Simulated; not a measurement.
# LuSc3F: one candidate of a structure search, part 2 of 2

Aim: relax a trial structure of LuSc3F and see where it ends.

DFT PBE, scalar-relativistic, plane waves, PAW. The steps go on from the part before.

## Step 4: Spin check on a coarse mesh

input.yaml

```yaml
crystal:
  lattice:
    - [5.3486350323, 0.0, 0.0]
    - [0.0, 5.3486350323, 0.0]
    - [0.0, 0.0, 5.3486350323]
  atoms:
    - { symbol: Lu, position: [0.0, 0.0, 0.0] }
    - { symbol: Sc, position: [0.5, 0.0, 0.0], spin: 1.0 }
    - { symbol: Sc, position: [0.0, 0.5, 0.0], spin: 1.0 }
    - { symbol: Sc, position: [0.0, 0.0, 0.5], spin: 1.0 }
    - { symbol: F, position: [0.5, 0.5, 0.5] }
basis:
  ecutwfc: 420
kpoints:
  mp_grid: { grid: [4, 4, 4] }
hamiltonian:
  xc: pbe
scf:
  occupations: { method: gaussian, width: 0.1 }
  lower_state_search: "off"
output:
  forces: true
  stress: true
  eigenvalues: true
  populations: true
magnetization:
  spin_polarized: true
```

Started as:

```console
$ dft run input.yaml --threads 1 --pin off --max-ram 2560MiB --backend cpu --events-out ev --progress --plain --runs-dir out
```

Log, cut to the lines that bear on the results:

```text
[...]
SCF converged after 19 iterations
Magnetization: -0.0000 μB (32.5000 up, 32.5000 down)
Absolute magnetization: 0.0000 μB (∫|ρ↑−ρ↓|, with the PAW one-centre terms)
Spin contamination: 0.0000 ħ² per cell (⟨S²⟩ above its minimum at these occupations)
Per-site moments (μB) at R_I (Å): [(-3.1779728009772784e-7, 1.103155975411875), (2.671081597739598e-7, 1.103155975411875), (2.671081593803994e-7, 1.103155975411875), (2.671081597009723e-7, 1.103155975411875), (-5.394235968105695e-7, 1.5600981418403943)]
Free energy (F): -21941.432427 eV
[...]
E sigma→0 (E₀):  -21941.419966 eV
Entropy (-TS):   -0.024922 eV (-4.984 meV/atom)
Fermi energy:    5.973636 eV
[...]
--- Forces (eV/Å), atoms counted from 1 ---
  atom   1  Lu    -0.00000000     0.00000000    -0.00000000
  atom   2  Sc     0.00000000    -0.00000000     0.00000000
  atom   3  Sc     0.00000000    -0.00000000    -0.00000000
  atom   4  Sc     0.00000000     0.00000000    -0.00000000
  atom   5  F      0.00000000    -0.00000000     0.00000000
[...]
--- Stress (GPa, compression-positive) ---
        0.449943      -0.000000       0.000000
        0.000000       0.449943      -0.000000
        0.000000      -0.000000       0.449943
  P = ⅓ Tr σ = 0.4499 GPa (4.499 kbar)
--- Band table (eV; the first three rows and the last of 20) ---
[...]
--- Löwdin populations: 5 sites ---
  site symbol       q [e]    m [muB]
     0     Lu     25.8608    -0.0000
     1     Sc     10.4375    -0.0000
     2     Sc     10.4375    -0.0000
     3     Sc     10.4375    -0.0000
     4      F      7.6351    -0.0000
  spilling = 0.002946 (of n_electrons = 65.000000)
```

Wall time 34 s (1 thread of Intel Xeon at 2.50GHz (Skylake/Cascade Lake), shared host); peak memory 0.51 GiB.

Site by site:

```tsv
atom	Löwdin electrons
Lu1	25.86
Sc2	10.44
Sc3	10.44
Sc4	10.44
F5	7.64
```

The Löwdin counts miss 0.19 of the 65 electrons, which the atomic orbitals do not span, so they are no charges.

The same cell is solved with trial moments on Sc. The largest site moment that stays is 0.00 μB and the cell's total 0.00 μB. The workflow keeps spin only above 0.25 μB on a site, so the next run goes without spin.

## Step 5: Relaxation on the finer mesh

The end of the coarse run is made exact in the group found at a tolerance of 0.06 Å and reduced to its primitive cell, now 5 atoms.

input.yaml

```yaml
crystal:
  lattice:
    - [5.3486350323, 0.0, 0.0]
    - [0.0, 5.3486350323, 0.0]
    - [0.0, 0.0, 5.3486350323]
  atoms:
    - { symbol: Lu, position: [0.0, 0.0, 0.0] }
    - { symbol: Sc, position: [0.5, 0.0, 0.0] }
    - { symbol: Sc, position: [0.0, 0.5, 0.0] }
    - { symbol: Sc, position: [0.0, 0.0, 0.5] }
    - { symbol: F, position: [0.5, 0.5, 0.5] }
basis:
  ecutwfc: 420
kpoints:
  mp_grid: { grid: [8, 8, 8] }
hamiltonian:
  xc: pbe
scf:
  occupations: { method: gaussian, width: 0.1 }
output:
  forces: true
  stress: true
  eigenvalues: true
relax:
  adjacent_minimum: "off"
  f_tol: 0.01
  max_steps: 80
  cell: { stress_tol: 0.05 }
```

Started as:

```console
$ dft run input.yaml --threads 1 --pin off --max-ram 2560MiB --backend cpu --events-out ev --progress --plain --runs-dir out
```

Log, cut to the lines that bear on the results:

```text
Warning: RAYON_NUM_THREADS=1 ignored (pool sized by the plan → 1); use --threads N
[...]
Pseudopotentials: kind: paw
Pseudopotential: Lu, paw, valence charge 25, recommended cutoff 420 eV (normal), Lu.paw
Pseudopotential: Sc, paw, valence charge 11, recommended cutoff 420 eV (normal), Sc.paw
Pseudopotential: F, paw, valence charge 7, recommended cutoff 420 eV (normal), F.paw
Functional definition: PBE
[...]
Crystal: 5 atoms, lattice volume = 153.013 Å³
Basis set: ecut = 420 eV, 2945 PW (Γ), exchange–correlation on 72×72×72 points (8 copies of the dense FFT grid, shifted against one another)
Bands: 39, of which v1, the nominal top of the filled ones, is band 33 counted from 1 (32 counted from 0)
Symmetry: 48 space group operations
Space group: Pm-3m (ITA 221), of the structure as read, at distance tolerance 5.3e-5 Å
k-points: 35 of 512
[...]
  P = ⅓ Tr σ = 0.0209 GPa (0.209 kbar)
--- Band table (eV; the first three rows and the last of 35) ---
[...]
--- Relaxed structure (3 steps of the walk, 3 accepted, 1 SCFs on fresh bases) ---
  F+E_penalty+E_count = -21941.46530571 eV   max|allowed force component| = 5.533e-29 eV/Å   (the final SCF, on the basis selected at the relaxed cell)
  cell:  # Å, volume = 155.6553 Å³
    - [5.379244603012883, -5.617295671129438e-34, 1.925929944387236e-34]
    - [-6.2592723192585165e-34, 5.379244603012883, 3.209883240645393e-35]
    - [1.925929944387236e-34, 3.209883240645393e-35, 5.379244603012883]
  atoms:
    - { symbol: Lu, position: [2.2654956190183605e-34, 4.8010503186900214e-36, -2.100459514152644e-36] }
    - { symbol: Sc, position: [0.49999999999999994, 8.28181179937261e-35, 9.902166282090727e-36] }
    - { symbol: Sc, position: [-4.951083140803892e-35, 0.49999999999999994, -1.4103085310221352e-35] }
    - { symbol: Sc, position: [-1.2752789908291125e-34, -8.52186431527204e-35, 0.49999999999999994] }
    - { symbol: F, position: [0.49999999999999994, 0.49999999999999994, 0.49999999999999994] }
```

Wall time 2.1 min (1 thread of Intel Xeon at 2.50GHz (Skylake/Cascade Lake), shared host); peak memory 0.53 GiB.

The steps of the relaxation:

```
step  energy from step 1 (eV/cell)  largest force component (eV/Å)  pressure (GPa)  volume (Å³)
   1                        0.0000                          0.0000            0.35       153.01
   2                       -0.0014                          0.0000            0.13       154.68
   3                       -0.0012                          0.0000            0.00       155.66
   4                       -0.0031                          0.0000            0.02       155.66
```

Step 1 is the start. Step 4 repeats the geometry before it on a plane-wave basis chosen anew for that cell, so its energy need not be comparable with the rows above.

|  | before | after | change |
| --- | --- | --- | --- |
| a (Å) | 5.349 | 5.379 | +0.6 % |
| b (Å) | 5.349 | 5.379 | +0.6 % |
| c (Å) | 5.349 | 5.379 | +0.6 % |
| volume (Å³/atom) | 30.60 | 31.13 | +1.7 % |
| shortest distance (Å) | 2.674 | 2.690 | +0.6 % |
| space group (0.01 Å) | Pm-3m | Pm-3m | same |

Forces and stress were held to the start's 48 operations: a distortion of lower symmetry was not tested.

## Step 6: Results

What follows sums up all 2 parts. Changes of volume or cell count from the first structure of part 1.

| quantity | value |
| --- | --- |
| symmetry at the end (tolerance 0.05 Å) | space group Pm-3m (No. 221) |
| conventional cell | a = 5.379 Å, b = 5.379 Å, c = 5.379 Å, α = 90.00°, β = 90.00°, γ = 90.00° |
| volume | 31.13 Å³/atom |
| energy over the elements (uncorrected; H, N, O, F and Cl as molecules) | +0.80 eV/atom |
| gap on the mesh | none (metal) |

In words: The symmetry goes from space group Fm-3m (No. 225) to space group Pm-3m (No. 221), and the volume per atom grows by 78.1 % from the first guess. With a positive formation energy it can't be a ground state. No finished test with a distortion of lower symmetry is shown, so the end may be a saddle point. The runs treat Lu without spin-orbit coupling. A spin-polarised run here lost its starting moments, which speaks against magnetism, though one start doesn't rule it out. Other magnetic orders were not searched.
